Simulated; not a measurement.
Task: energies of removing a hydrogen of CH₅FSSn, SMILES F[CH2][SnH2][SH], with the Python package of the program (0.2.0). Give the script and its output. Level of theory (for the species named): r2SCAN, def2-TZVP basis, multiplicity 1.

```yaml
atoms:
  - { symbol: F, position_ang: [-0.5559, 1.4394, -1.2107] }
  - { symbol: C, position_ang: [0.5742, 0.9583, -0.7367] }
  - { symbol: Sn, position_ang: [0.1484, -0.8973, 0.2380] }
  - { symbol: S, position_ang: [-1.2855, -0.5078, 2.0684] }
  - { symbol: H, position_ang: [1.0302, 1.6661, -0.0318] }
  - { symbol: H, position_ang: [1.2812, 0.8065, -1.5778] }
  - { symbol: H, position_ang: [-0.5016, -2.0191, -0.8848] }
  - { symbol: H, position_ang: [1.7158, -1.5416, 0.8704] }
  - { symbol: H, position_ang: [-2.3185, 0.0492, 1.2480] }
```

`bde_ch5fssn.py`:
```python
"""X-H bond energies of CH5FSSn without relaxation."""

import dft as az
from ase import Atoms


def single_point(molecule, charge=0, unpaired=0):
    calc = (
        molecule.calculation()
        .basis(gaussian="def2-TZVP")
        .functional("r2scan")
    )
    if charge:
        calc = calc.charge(charge)
    if unpaired:
        calc = calc.spin("collinear", total=unpaired)
    return calc.run().report["free_energy_ev"]

def without(molecule, index):
    rest = az.Crystal.molecule()
    for i, site in enumerate(molecule.cartesian_sites):
        if i != index:
            rest = rest.atom(site.symbol, site.position_ang)
    return rest

atoms = Atoms(["F", "C", "Sn", "S", "H", "H", "H", "H", "H"], positions=[
    [-0.5559, 1.4394, -1.2107],
    [0.5742, 0.9583, -0.7367],
    [0.1484, -0.8973, 0.238],
    [-1.2855, -0.5078, 2.0684],
    [1.0302, 1.6661, -0.0318],
    [1.2812, 0.8065, -1.5778],
    [-0.5016, -2.0191, -0.8848],
    [1.7158, -1.5416, 0.8704],
    [-2.3185, 0.0492, 1.248],
])
mol = az.Crystal.molecule_from_ase(atoms)

whole = single_point(mol, 0)
hydrogen = single_point(az.Crystal.molecule().atom("H", (0, 0, 0)), 0, 1)
print(f"E(molecule) = {whole:.5f} eV, E(H) = {hydrogen:.5f} eV")
for index in [5, 7, 8]:
    radical = single_point(without(mol, index), 0, 1)
    print(f"H{index}: homolysis {96.485332 * (radical + hydrogen - whole):.1f} kJ/mol")
    anion = single_point(without(mol, index), -1)
    print(f"H{index}: loss of a proton {96.485332 * (anion - whole):.1f} kJ/mol")
```

Running `python bde_ch5fssn.py` prints:
```text
E(molecule) = -20503.45824 eV, E(H) = -13.60370 eV
H5: homolysis 423.2 kJ/mol
H5: loss of a proton 1660.8 kJ/mol
H7: homolysis 311.4 kJ/mol
H7: loss of a proton 1496.4 kJ/mol
H8: homolysis 373.0 kJ/mol
H8: loss of a proton 1430.7 kJ/mol
```

Reading the output:
- Total energies depend on the basis set; only differences at equal settings carry meaning.
- The geometry is a force-field or estimated start, not a minimum of this method, and the basis set is short of its limit. All parts are taken at fixed geometry, without zero-point energy.
- def2 sets replace the cores of elements past krypton by effective core potentials.
- The spin-orbit lowering of heavy atoms is left out.
- Anions want diffuse functions, which this basis lacks.
- Timing: 110 s on 1 thread of AMD EPYC 9B14 (Zen 4) (shared host), peak memory 0.53 GiB.
